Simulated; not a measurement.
# SrCd3Cl4: what a guessed cell relaxes into, part 2 of 3

The task: take a trial cell of SrCd3Cl4 to zero force and stress.

DFT PBE, scalar-relativistic, plane waves, PAW. The steps go on from the part before.

**3. Rough relaxation on the coarse mesh**

File input.yaml:

```yaml
crystal:
  lattice:
    - [-4.04590457, 4.04590457, 4.04590457]
    - [4.04590457, -4.04590457, 4.04590457]
    - [4.04590457, 4.04590457, -4.04590457]
  atoms:
    - { symbol: Sr, position: [0.0, 0.0, 0.0] }
    - { symbol: Cd, position: [0.0, 0.5, 0.5] }
    - { symbol: Cd, position: [0.5, 0.0, 0.5] }
    - { symbol: Cd, position: [0.5, 0.5, 0.0] }
    - { symbol: Cl, position: [0.5, 0.5, 0.5] }
    - { symbol: Cl, position: [0.0, 0.0, 0.5] }
    - { symbol: Cl, position: [0.0, 0.5, 0.0] }
    - { symbol: Cl, position: [0.5, 0.0, 0.0] }
basis:
  ecutwfc: 420
kpoints:
  mp_grid: { grid: [4, 4, 4] }
hamiltonian:
  xc: pbe
scf:
  occupations: { method: gaussian, width: 0.1 }
  lower_state_search: "off"
output:
  forces: true
  stress: true
  eigenvalues: true
relax:
  adjacent_minimum: "off"
  f_tol: 0.04
  max_steps: 70
  cell: { stress_tol: 0.4 }
```

Run with:

```sh
dft run input.yaml --threads 1 --pin off --max-ram 2560MiB --backend cpu --events-out ev --progress --plain --runs-dir out
```

Standard output:

```text
Warning: RAYON_NUM_THREADS=1 ignored (pool sized by the plan → 1); use --threads N
Engine: dft, x86_64-unknown-linux-gnu
Pseudopotentials: kind: paw
Pseudopotential: Sr, paw, valence charge 10, recommended cutoff 420 eV (normal), Sr.paw
Pseudopotential: Cd, paw, valence charge 20, recommended cutoff 420 eV (normal), Cd.paw
Pseudopotential: Cl, paw, valence charge 7, recommended cutoff 420 eV (normal), Cl.paw
Functional definition: PBE
  parameter kappa = 0.804
  parameter beta = 0.06672455060314922
  exchange = pbe_x(kappa = kappa, mu = beta*pi^2/3)
  correlation = pbe_c(beta = beta)
Crystal: 8 atoms, lattice volume = 264.915 Å³
Basis set: ecut = 420 eV, 5233 PW (Γ), exchange–correlation on 96×96×96 points (8 copies of the dense FFT grid, shifted against one another)
Bands: 59, of which v1, the nominal top of the filled ones, is band 49 counted from 1 (48 counted from 0)
Symmetry: 48 space group operations
Space group: Im-3m (ITA 229), of the structure as read, at distance tolerance 6.4e-5 Å
k-points: 8 of 64
Non-local potential: Sr, projectors of the file, l = 0: 3, l = 1: 2, l = 2: 2
Non-local potential: Cd, projectors of the file, l = 0: 3, l = 1: 2, l = 2: 2, l = 3: 1
Non-local potential: Cl, projectors of the file, l = 0: 2, l = 1: 2, l = 2: 2
PAW form: soft (Blöchl's): semilocal exchange-correlation on the pseudo side does not see the compensation charge
PAW one-centre angular grid: Sr, 110 points (default); XC on 64 Gauss nodes
PAW one-centre angular grid: Cd, 590 points (default); XC on 64 Gauss nodes
PAW one-centre angular grid: Cl, 110 points (default); XC on 64 Gauss nodes
Initial density: superposition of atomic densities (neutral atoms: chi_scale 0, normalization atom), corrected by the library's trained network
Initial wavefunctions: pseudopotential atomic-orbital guess
Functional: x = pbe(κ = 0.804, μ = 0.2195149727645171), c = pbe(β = 0.06672455060314922)
SCF iter   1: F=—  HF=-32631.618618 eV  |F-HF|=—  |Δ(HF+E_count)|=         —  Δρ=1.24e-3  dr2=8.80e-3  ethr=1.77e-3  ⟨swp⟩=7.8  Hψ=1899  notcnv=0  defer=2
preconditioner: auto → Kerker (q_TF=auto, 2.312 Å⁻¹)  [metal: Δε(μ)=0.018 eV  Ē_g=10.673 eV  σ=0.100 eV  W_gap=0.10  n_scr=54 (ndim 8)  ℏωp=19.4 eV  f_vac=0.000  D(μ)=11.99/eV (n_scr^D=86)]
SCF iter   2: F=—  HF=-32631.622236 eV  |F-HF|=—  |Δ(HF+E_count)|=   3.62e-3  Δρ=7.10e-4  dr2=2.89e-3  ethr=8.98e-6  ⟨swp⟩=3.2  Hψ=893  notcnv=0  defer=3
SCF iter   3: F=—  HF=-32631.621732 eV  |F-HF|=—  |Δ(HF+E_count)|=   5.04e-4  Δρ=3.00e-4  dr2=6.91e-4  ethr=2.94e-6  ⟨swp⟩=2.0  Hψ=740  notcnv=0  defer=3
SCF iter   4: F=—  HF=-32631.621608 eV  |F-HF|=—  |Δ(HF+E_count)|=   1.24e-4  Δρ=1.96e-4  dr2=3.85e-4  ethr=7.05e-7  ⟨swp⟩=1.1  Hψ=451  notcnv=0  defer=3
SCF iter   5: F=—  HF=-32631.621450 eV  |F-HF|=—  |Δ(HF+E_count)|=   1.58e-4  Δρ=8.13e-5  dr2=5.78e-5  ethr=3.93e-7  ⟨swp⟩=2.0  Hψ=722  notcnv=0  defer=3
SCF iter   6: F=—  HF=-32631.621277 eV  |F-HF|=—  |Δ(HF+E_count)|=   1.72e-4  Δρ=5.21e-5  dr2=2.71e-5  ethr=5.90e-8  ⟨swp⟩=2.6  Hψ=784  notcnv=0  defer=3
SCF iter   7: F=—  HF=-32631.621269 eV  |F-HF|=—  |Δ(HF+E_count)|=   8.66e-6  Δρ=2.31e-5  dr2=6.27e-6  ethr=2.76e-8  ⟨swp⟩=2.0  Hψ=512  notcnv=0  defer=3
SCF iter   8: F=—  HF=-32631.621267 eV  |F-HF|=—  |Δ(HF+E_count)|=   1.60e-6  Δρ=1.01e-5  dr2=1.07e-6  ethr=6.40e-9  ⟨swp⟩=2.0  Hψ=733  notcnv=0  defer=3
SCF iter   9: F=-32631.621267 eV  HF=-32631.621267 eV  |F-HF|=9.02e-9  |Δ(HF+E_count)|=   3.61e-7  Δρ=2.56e-6  dr2=4.93e-8  ethr=1.02e-10  ⟨swp⟩=9.1  Hψ=2411  notcnv=0
SCF 1 converged in 9 iterations: F = -32631.621267 eV  dr2 = 4.93e-8
relax step   1: F+E_penalty+E_count = -32631.62126685 eV  Δ(F+E_penalty+E_count) = +0.000e0 eV  max|allowed force component| = 6.595e-29 eV/Å  Δτ_max = 0.0000 Å  P = -3.982 GPa  Ω = 264.915 Å³  (9 SCF iters, dr2 threshold 1.00e-7 eV, accepted)
Crystal: 8 atoms, lattice volume = 235.961 Å³
Basis set: ecut = 420 eV, 4585 PW (Γ), exchange–correlation on 96×96×96 points (8 copies of the dense FFT grid, shifted against one another)
Initial density: handed on by an earlier stage of this run
Initial wavefunctions: those handed on with the density
iter 1 solved again at ethr=1.95e-4 eV; its pass at ethr=3.10e-3 eV (dr2=1.91e-1 eV) is discarded
SCF iter   1: F=—  HF=-32632.326132 eV  |F-HF|=—  |Δ(HF+E_count)|=         —  Δρ=5.40e-3  dr2=1.85e-1  ethr=1.95e-4  ⟨swp⟩=1.6  Hψ=1987  notcnv=0
preconditioner: auto → Kerker (q_TF=auto, 2.357 Å⁻¹)  [metal: Δε(μ)=0.013 eV  Ē_g=10.864 eV  σ=0.100 eV  W_gap=0.07  n_scr=54 (ndim 8)  ℏωp=20.5 eV  f_vac=0.000  D(μ)=10.21/eV (n_scr^D=86)]
SCF iter   2: F=—  HF=-32632.283166 eV  |F-HF|=—  |Δ(HF+E_count)|=   4.30e-2  Δρ=2.88e-3  dr2=6.08e-2  ethr=1.89e-4  ⟨swp⟩=1.6  Hψ=482  notcnv=0
SCF iter   3: F=—  HF=-32632.262130 eV  |F-HF|=—  |Δ(HF+E_count)|=   2.10e-2  Δρ=1.09e-3  dr2=9.30e-3  ethr=6.20e-5  ⟨swp⟩=2.0  Hψ=614  notcnv=0  defer=2
SCF iter   4: F=—  HF=-32632.259126 eV  |F-HF|=—  |Δ(HF+E_count)|=   3.00e-3  Δρ=5.53e-4  dr2=1.60e-3  ethr=9.49e-6  ⟨swp⟩=2.0  Hψ=781  notcnv=0  defer=3
SCF iter   5: F=—  HF=-32632.258820 eV  |F-HF|=—  |Δ(HF+E_count)|=   3.06e-4  Δρ=2.46e-4  dr2=3.63e-4  ethr=1.63e-6  ⟨swp⟩=2.2  Hψ=741  notcnv=0  defer=3
SCF iter   6: F=—  HF=-32632.258559 eV  |F-HF|=—  |Δ(HF+E_count)|=   2.61e-4  Δρ=7.89e-5  dr2=4.98e-5  ethr=3.70e-7  ⟨swp⟩=2.2  Hψ=703  notcnv=0  defer=3
SCF iter   7: F=—  HF=-32632.258546 eV  |F-HF|=—  |Δ(HF+E_count)|=   1.34e-5  Δρ=2.58e-5  dr2=3.17e-6  ethr=5.08e-8  ⟨swp⟩=2.0  Hψ=586  notcnv=0  defer=3
SCF iter   8: F=-32632.258547 eV  HF=-32632.258546 eV  |F-HF|=2.67e-7  |Δ(HF+E_count)|=   8.92e-7  Δρ=8.23e-6  dr2=1.97e-7  ethr=8.16e-10  ⟨swp⟩=10.5  Hψ=2238  notcnv=0
SCF 2 converged in 8 iterations: F = -32632.258547 eV  dr2 = 1.97e-7
relax step   2: F+E_penalty+E_count = -32632.25854671 eV  Δ(F+E_penalty+E_count) = -6.373e-1 eV  max|allowed force component| = 6.337e-29 eV/Å  Δτ_max = 0.0000 Å  P = -2.862 GPa  Ω = 235.961 Å³  energy of the carried Pulay correction = +3.474e-3 eV  (8 SCF iters, dr2 threshold 8.00e-7 eV, accepted)
Crystal: 8 atoms, lattice volume = 201.881 Å³
Basis set: ecut = 420 eV, 3997 PW (Γ), exchange–correlation on 96×96×96 points (8 copies of the dense FFT grid, shifted against one another)
iter 1 solved again at ethr=2.99e-4 eV; its pass at ethr=3.10e-3 eV (dr2=2.93e-1 eV) is discarded
SCF iter   1: F=—  HF=-32632.682674 eV  |F-HF|=—  |Δ(HF+E_count)|=         —  Δρ=7.37e-3  dr2=2.94e-1  ethr=2.99e-4  ⟨swp⟩=1.5  Hψ=2414  notcnv=0
preconditioner: auto → Kerker (q_TF=auto, 2.419 Å⁻¹)  [metal: Δε(μ)=0.033 eV  Ē_g=11.325 eV  σ=0.100 eV  W_gap=0.18  n_scr=54 (ndim 8)  ℏωp=22.2 eV  f_vac=0.000  D(μ)=8.01/eV (n_scr^D=54)]
SCF iter   2: F=—  HF=-32632.614189 eV  |F-HF|=—  |Δ(HF+E_count)|=   6.85e-2  Δρ=4.19e-3  dr2=1.06e-1  ethr=2.99e-4  ⟨swp⟩=1.6  Hψ=480  notcnv=0
SCF iter   3: F=—  HF=-32632.575698 eV  |F-HF|=—  |Δ(HF+E_count)|=   3.85e-2  Δρ=1.52e-3  dr2=1.55e-2  ethr=1.08e-4  ⟨swp⟩=2.5  Hψ=619  notcnv=0  defer=6
SCF iter   4: F=—  HF=-32632.570836 eV  |F-HF|=—  |Δ(HF+E_count)|=   4.86e-3  Δρ=7.49e-4  dr2=2.48e-3  ethr=1.58e-5  ⟨swp⟩=2.1  Hψ=746  notcnv=0  defer=7
SCF iter   5: F=—  HF=-32632.570284 eV  |F-HF|=—  |Δ(HF+E_count)|=   5.52e-4  Δρ=3.35e-4  dr2=4.75e-4  ethr=2.53e-6  ⟨swp⟩=2.4  Hψ=799  notcnv=0  defer=7
SCF iter   6: F=—  HF=-32632.569987 eV  |F-HF|=—  |Δ(HF+E_count)|=   2.97e-4  Δρ=1.04e-4  dr2=5.44e-5  ethr=4.85e-7  ⟨swp⟩=3.0  Hψ=845  notcnv=0  defer=7
SCF iter   7: F=—  HF=-32632.569974 eV  |F-HF|=—  |Δ(HF+E_count)|=   1.31e-5  Δρ=3.17e-5  dr2=2.80e-6  ethr=5.55e-8  ⟨swp⟩=2.0  Hψ=599  notcnv=0  defer=7
SCF iter   8: F=-32632.569975 eV  HF=-32632.569975 eV  |F-HF|=1.46e-7  |Δ(HF+E_count)|=   1.10e-6  Δρ=7.45e-6  dr2=9.96e-8  ethr=8.16e-10  ⟨swp⟩=11.0  Hψ=2318  notcnv=0
SCF 3 converged in 8 iterations: F = -32632.569975 eV  dr2 = 9.96e-8
relax step   3: F+E_penalty+E_count = -32632.56997499 eV  Δ(F+E_penalty+E_count) = -3.114e-1 eV  max|allowed force component| = 2.963e-28 eV/Å  Δτ_max = 0.0000 Å  P = +0.506 GPa  Ω = 201.881 Å³  energy of the carried Pulay correction = +8.119e-3 eV  (8 SCF iters, dr2 threshold 8.00e-7 eV, accepted)
Crystal: 8 atoms, lattice volume = 205.907 Å³
Basis set: ecut = 420 eV, 4093 PW (Γ), exchange–correlation on 96×96×96 points (8 copies of the dense FFT grid, shifted against one another)
iter 1 solved again at ethr=5.86e-6 eV; its pass at ethr=3.10e-3 eV (dr2=5.74e-3 eV) is discarded
SCF iter   1: F=—  HF=-32632.576739 eV  |F-HF|=—  |Δ(HF+E_count)|=         —  Δρ=9.26e-4  dr2=4.96e-3  ethr=5.86e-6  ⟨swp⟩=2.0  Hψ=1941  notcnv=0
preconditioner: auto → Kerker (q_TF=auto, 2.411 Å⁻¹)  [metal: Δε(μ)=0.088 eV  Ē_g=11.305 eV  σ=0.100 eV  W_gap=0.43  n_scr=54 (ndim 8)  ℏωp=22.0 eV  f_vac=0.000  D(μ)=8.99/eV (n_scr^D=78)]
SCF iter   2: F=—  HF=-32632.575575 eV  |F-HF|=—  |Δ(HF+E_count)|=   1.16e-3  Δρ=5.51e-4  dr2=1.96e-3  ethr=5.06e-6  ⟨swp⟩=1.4  Hψ=477  notcnv=0
SCF iter   3: F=—  HF=-32632.574880 eV  |F-HF|=—  |Δ(HF+E_count)|=   6.95e-4  Δρ=2.07e-4  dr2=2.88e-4  ethr=2.00e-6  ⟨swp⟩=2.0  Hψ=565  notcnv=0
SCF iter   4: F=—  HF=-32632.574650 eV  |F-HF|=—  |Δ(HF+E_count)|=   2.30e-4  Δρ=1.05e-4  dr2=5.13e-5  ethr=2.94e-7  ⟨swp⟩=2.2  Hψ=744  notcnv=0
SCF iter   5: F=—  HF=-32632.574639 eV  |F-HF|=—  |Δ(HF+E_count)|=   1.17e-5  Δρ=4.48e-5  dr2=1.02e-5  ethr=5.23e-8  ⟨swp⟩=2.1  Hψ=730  notcnv=0
SCF iter   6: F=—  HF=-32632.574635 eV  |F-HF|=—  |Δ(HF+E_count)|=   3.33e-6  Δρ=1.41e-5  dr2=1.05e-6  ethr=1.04e-8  ⟨swp⟩=2.6  Hψ=760  notcnv=0
SCF iter   7: F=-32632.574635 eV  HF=-32632.574635 eV  |F-HF|=1.86e-8  |Δ(HF+E_count)|=   2.17e-7  Δρ=3.89e-6  dr2=4.41e-8  ethr=6.52e-10  ⟨swp⟩=8.0  Hψ=1982  notcnv=0
SCF 4 converged in 7 iterations: F = -32632.574635 eV  dr2 = 4.41e-8
relax step   4: F+E_penalty+E_count = -32632.57463509 eV  Δ(F+E_penalty+E_count) = -4.660e-3 eV  max|allowed force component| = 3.017e-28 eV/Å  Δτ_max = 0.0000 Å  P = -0.077 GPa  Ω = 205.907 Å³  energy of the carried Pulay correction = +7.535e-3 eV  (7 SCF iters, dr2 threshold 6.39e-7 eV, accepted)
Basis set: ecut = 420 eV, 4093 PW (Γ), exchange–correlation on 90×90×90 points (8 copies of the dense FFT grid, shifted against one another)
Initial wavefunctions: pseudopotential atomic-orbital guess (no wavefunctions were taken with the density)
iter 1 solved again at ethr=1.43e-6 eV; its pass at ethr=3.10e-3 eV (dr2=1.41e-3 eV) is discarded
SCF iter   1: F=—  HF=-32632.568329 eV  |F-HF|=—  |Δ(HF+E_count)|=         —  Δρ=3.59e-4  dr2=3.97e-5  ethr=1.43e-6  ⟨swp⟩=3.1  Hψ=3039  notcnv=0
preconditioner: auto → Kerker (q_TF=auto, 2.411 Å⁻¹)  [metal: Δε(μ)=0.091 eV  Ē_g=11.299 eV  σ=0.100 eV  W_gap=0.44  n_scr=54 (ndim 8)  ℏωp=22.0 eV  f_vac=0.000  D(μ)=8.89/eV (n_scr^D=78)]
SCF iter   2: F=—  HF=-32632.568323 eV  |F-HF|=—  |Δ(HF+E_count)|=   6.04e-6  Δρ=1.73e-4  dr2=1.07e-5  ethr=4.06e-8  ⟨swp⟩=2.0  Hψ=825  notcnv=0
SCF iter   3: F=—  HF=-32632.568386 eV  |F-HF|=—  |Δ(HF+E_count)|=   6.30e-5  Δρ=4.60e-5  dr2=1.09e-6  ethr=1.10e-8  ⟨swp⟩=2.8  Hψ=808  notcnv=0
SCF iter   4: F=—  HF=-32632.568540 eV  |F-HF|=—  |Δ(HF+E_count)|=   1.53e-4  Δρ=3.82e-6  dr2=1.68e-8  ethr=1.11e-9  ⟨swp⟩=2.0  Hψ=686  notcnv=0
SCF iter   5: F=-32632.568540 eV  HF=-32632.568540 eV  |F-HF|=1.78e-10  |Δ(HF+E_count)|=   1.18e-8  Δρ=5.55e-7  dr2=1.27e-9  ethr=5.22e-12  ⟨swp⟩=7.5  Hψ=1995  notcnv=0
SCF 5 converged in 5 iterations: F = -32632.568540 eV  dr2 = 1.27e-9
relax step   5: F+E_penalty+E_count = -32632.56853975 eV  Δ(F+E_penalty+E_count) = +6.095e-3 eV  max|allowed force component| = 2.822e-28 eV/Å  Δτ_max = 0.0000 Å  P = -0.093 GPa  Ω = 205.907 Å³  stress off target by 9.25e-2 GPa  SCF on the basis re-selected at this cell (its energy is not comparable with the rows above)  (5 SCF iters)
basis re-selected at this cell: Δ(F+E_penalty+E_count) = +6.095e-3 eV, ΔP = -0.015 GPa vs the last step (what re-selecting the basis moved, of the pressure what is left beyond the Pulay correction that the steps carried, after the strain that the cell walked since its last selection, with what the two solves' SCF thresholds leave and, on support functions, any second-order correction that the steps lacked; it is no measure of the basis error at this ecutwfc). The dense FFT grid was sized anew with the basis: this SCF ran on 45×45×45 points, the steps before it on 48×48×48, so part of this shift can come from that change (see relax.cell in the input reference). This SCF's stress stands 9.25e-2 GPa from its target on what of the cell is left free (relax.cell.stress_tol is 4.00e-1 GPa) and its largest allowed force component is 2.82e-28 eV/Å (relax.f_tol is 4.00e-2 eV/Å): within both
SCF converged after 5 iterations
Free energy (F): -32632.568540 eV
Harris-Foulkes:  -32632.568540 eV  (|F-HF|=1.78e-10)
Internal energy: -32632.524076 eV  (E = F + TS)
E sigma→0 (E₀):  -32632.546308 eV
Entropy (-TS):   -0.044464 eV (-5.558 meV/atom)
Fermi energy:    7.750896 eV
--- Per-component energies (eV) ---
  E_band       = -1635.218704
  E_kinetic    = 2402.497407
  E_local      = -12907.335668  (includes V_loc(G=0)·N_el)
  E_nonlocal   = 414.284472
  E_hartree    = 5709.416033
  E_xc         = -1129.396419
  E_vxc        = -1311.175302  (∫ρ·V_xc dr)
  E_paw        = -17582.632685  (= ΣΔE_a)
  E_vpaw       = -1652.323507  (= ΣTr[D̂ρ^β])
  E_aug_tail   = 0.000403  (compensation charges beyond the density's cutoff)
  E_ewald      = -9539.357619
  E_smearing   = -0.044464  (= −TS)
  E_closure    = 0.000000  (closes the sum)
  Σ components = -32632.568540   (vs F -32632.568540, Δ=0.00e0)
--- Forces (eV/Å), atoms counted from 1 ---
  atom   1  Sr    -0.00000000     0.00000000     0.00000000
  atom   2  Cd     0.00000000    -0.00000000    -0.00000000
  atom   3  Cd     0.00000000    -0.00000000     0.00000000
  atom   4  Cd     0.00000000    -0.00000000    -0.00000000
  atom   5  Cl     0.00000000    -0.00000000     0.00000000
  atom   6  Cl     0.00000000     0.00000000    -0.00000000
  atom   7  Cl     0.00000000    -0.00000000     0.00000000
  atom   8  Cl     0.00000000     0.00000000    -0.00000000
  max |Σ_I F_I| component: 7.89e-28 eV/Å
--- Stress (GPa, compression-positive) ---
       -0.092532       0.000000      -0.000000
       -0.000000      -0.092532      -0.000000
        0.000000       0.000000      -0.092532
  P = ⅓ Tr σ = -0.0925 GPa (-0.925 kbar)
--- Band table (eV; the first three rows and the last of 8) ---
  k-point 0: bands = ["-94.3728", "-94.3728", "-94.3728", "-55.4615", "-55.4615", "-55.4615", "-55.4270", "-55.4270", "-55.4270", "-55.4256", "-55.4256", "-55.4256", "-28.5294", "-10.5008", "-10.5008", "-10.5008", "-8.0002", "-7.5994", "-7.5994", "-7.5994", "-0.4163", "-0.4163", "-0.3831", "-0.2623", "-0.2623", "-0.2623", "-0.2468", "-0.2468", "-0.2468", "-0.2290", "-0.2290", "-0.1797", "-0.1797", "-0.1797", "-0.0426", "3.0160", "3.0160", "3.0160", "3.0887", "3.0887", "3.0887", "4.4680", "4.4680", "4.4680", "4.6609", "4.9846", "4.9846", "5.1391", "6.4034", "6.4034", "10.7608", "11.2760", "11.2760", "11.2760", "11.5251", "11.5251", "12.6689", "12.6689", "12.6689"]
  k-point 1: bands = ["-94.3728", "-94.3728", "-94.3728", "-55.4615", "-55.4615", "-55.4615", "-55.4270", "-55.4268", "-55.4268", "-55.4258", "-55.4258", "-55.4256", "-28.5293", "-10.5220", "-10.5105", "-10.5012", "-7.9154", "-7.6280", "-7.5978", "-7.5752", "-0.4059", "-0.3814", "-0.3679", "-0.3304", "-0.2991", "-0.2935", "-0.2718", "-0.2562", "-0.2522", "-0.2483", "-0.2341", "-0.2154", "-0.1993", "-0.1893", "-0.0892", "2.8666", "2.9550", "2.9847", "3.2389", "3.3054", "3.3498", "3.5762", "4.2247", "4.3698", "4.5847", "4.7944", "4.9301", "6.3753", "6.9603", "7.0759", "10.5396", "10.8944", "11.4039", "11.4058", "11.7157", "11.8540", "11.8879", "12.2207", "12.5765"]
  k-point 2: bands = ["-94.3728", "-94.3728", "-94.3728", "-55.4615", "-55.4615", "-55.4615", "-55.4270", "-55.4263", "-55.4263", "-55.4263", "-55.4263", "-55.4256", "-28.5293", "-10.5426", "-10.5201", "-10.5016", "-7.7838", "-7.7037", "-7.5961", "-7.5510", "-0.4042", "-0.4011", "-0.3429", "-0.3371", "-0.3302", "-0.3202", "-0.2924", "-0.2745", "-0.2624", "-0.2594", "-0.2511", "-0.2463", "-0.2128", "-0.1974", "-0.1436", "2.7690", "2.9287", "2.9365", "3.0124", "3.6600", "3.7403", "3.7960", "3.8324", "3.8482", "4.4355", "4.7787", "4.7834", "7.6076", "7.6201", "7.7703", "9.7970", "9.9653", "11.2838", "11.4975", "11.5757", "11.7377", "11.8468", "12.5043", "12.9721"]
  k-point 7: bands = ["-94.3728", "-94.3728", "-94.3728", "-55.4615", "-55.4615", "-55.4615", "-55.4270", "-55.4270", "-55.4270", "-55.4256", "-55.4256", "-55.4256", "-28.5292", "-10.5403", "-10.5403", "-10.5403", "-7.6795", "-7.6795", "-7.6795", "-7.4018", "-0.4647", "-0.4647", "-0.4647", "-0.4080", "-0.4001", "-0.4001", "-0.3666", "-0.3225", "-0.3225", "-0.3225", "-0.1950", "-0.1950", "-0.1950", "-0.1559", "-0.1559", "1.9395", "1.9395", "2.3925", "3.5890", "3.5890", "3.5890", "4.7022", "4.7022", "4.7022", "4.9721", "4.9721", "4.9721", "8.7231", "8.7231", "8.9338", "9.7007", "9.7007", "9.7007", "10.5181", "10.5181", "10.5181", "12.0314", "12.0314", "13.2088"]
--- Relaxed structure (4 steps of the walk, 4 accepted, 1 SCFs on fresh bases) ---
  F+E_penalty+E_count = -32632.56853975 eV   max|allowed force component| = 2.822e-28 eV/Å   (the final SCF, on the basis selected at the relaxed cell)
  cell:  # Å, volume = 205.9075 Å³
    - [-3.719952267065278, 3.719952267065278, 3.719952267065278]
    - [3.719952267065278, -3.719952267065278, 3.719952267065278]
    - [3.719952267065278, 3.719952267065278, -3.719952267065278]
  atoms:
    - { symbol: Sr, position: [1.4937594756519117e-35, -3.126977823542155e-35, -2.8852491117135806e-35] }
    - { symbol: Cd, position: [4.27430935844241e-34, 0.49999999999999994, 0.49999999999999994] }
    - { symbol: Cd, position: [0.49999999999999994, 3.93740403373531e-34, 0.49999999999999994] }
    - { symbol: Cd, position: [0.49999999999999994, 0.49999999999999994, 2.7250477992206347e-34] }
    - { symbol: Cl, position: [0.49999999999999994, 0.49999999999999994, 0.49999999999999994] }
    - { symbol: Cl, position: [0.0, 0.0, 0.49999999999999994] }
    - { symbol: Cl, position: [0.0, 0.49999999999999994, 0.0] }
    - { symbol: Cl, position: [0.49999999999999994, 0.0, 0.0] }
```

Run time: 22 s. Hardware: 1 thread of Intel Xeon 6975P-C (Granite Rapids), shared host; peak memory 0.53 GiB.

Step by step:

| step | E - E(step 1) (eV/cell) | largest force component (eV/Å) | pressure (GPa) | volume (Å³) |
| --- | --- | --- | --- | --- |
| 1 | 0.0000 | 0.0000 | -3.98 | 264.92 |
| 2 | -0.6373 | 0.0000 | -2.86 | 235.96 |
| 3 | -0.9487 | 0.0000 | 0.51 | 201.88 |
| 4 | -0.9534 | 0.0000 | -0.08 | 205.91 |
| 5 | -0.9473 | 0.0000 | -0.09 | 205.91 |

Step 1 is the start. Step 5 repeats the geometry before it on a plane-wave basis chosen anew for that cell, so its energy need not be comparable with the rows above.

Lengths and angles in the start's conventional setting:

|  | before | after | change |
| --- | --- | --- | --- |
| a (Å) | 8.092 | 7.440 | -8.1 % |
| b (Å) | 8.092 | 7.440 | -8.1 % |
| c (Å) | 8.092 | 7.440 | -8.1 % |
| volume (Å³/atom) | 33.11 | 25.74 | -22.3 % |
| shortest distance (Å) | 3.504 | 3.222 | -8.1 % |
| space group (0.01 Å) | Im-3m | Im-3m | same |

Forces and stress were held to the start's 48 operations: a distortion of lower symmetry was not tested.

[end of part 2 of 3]
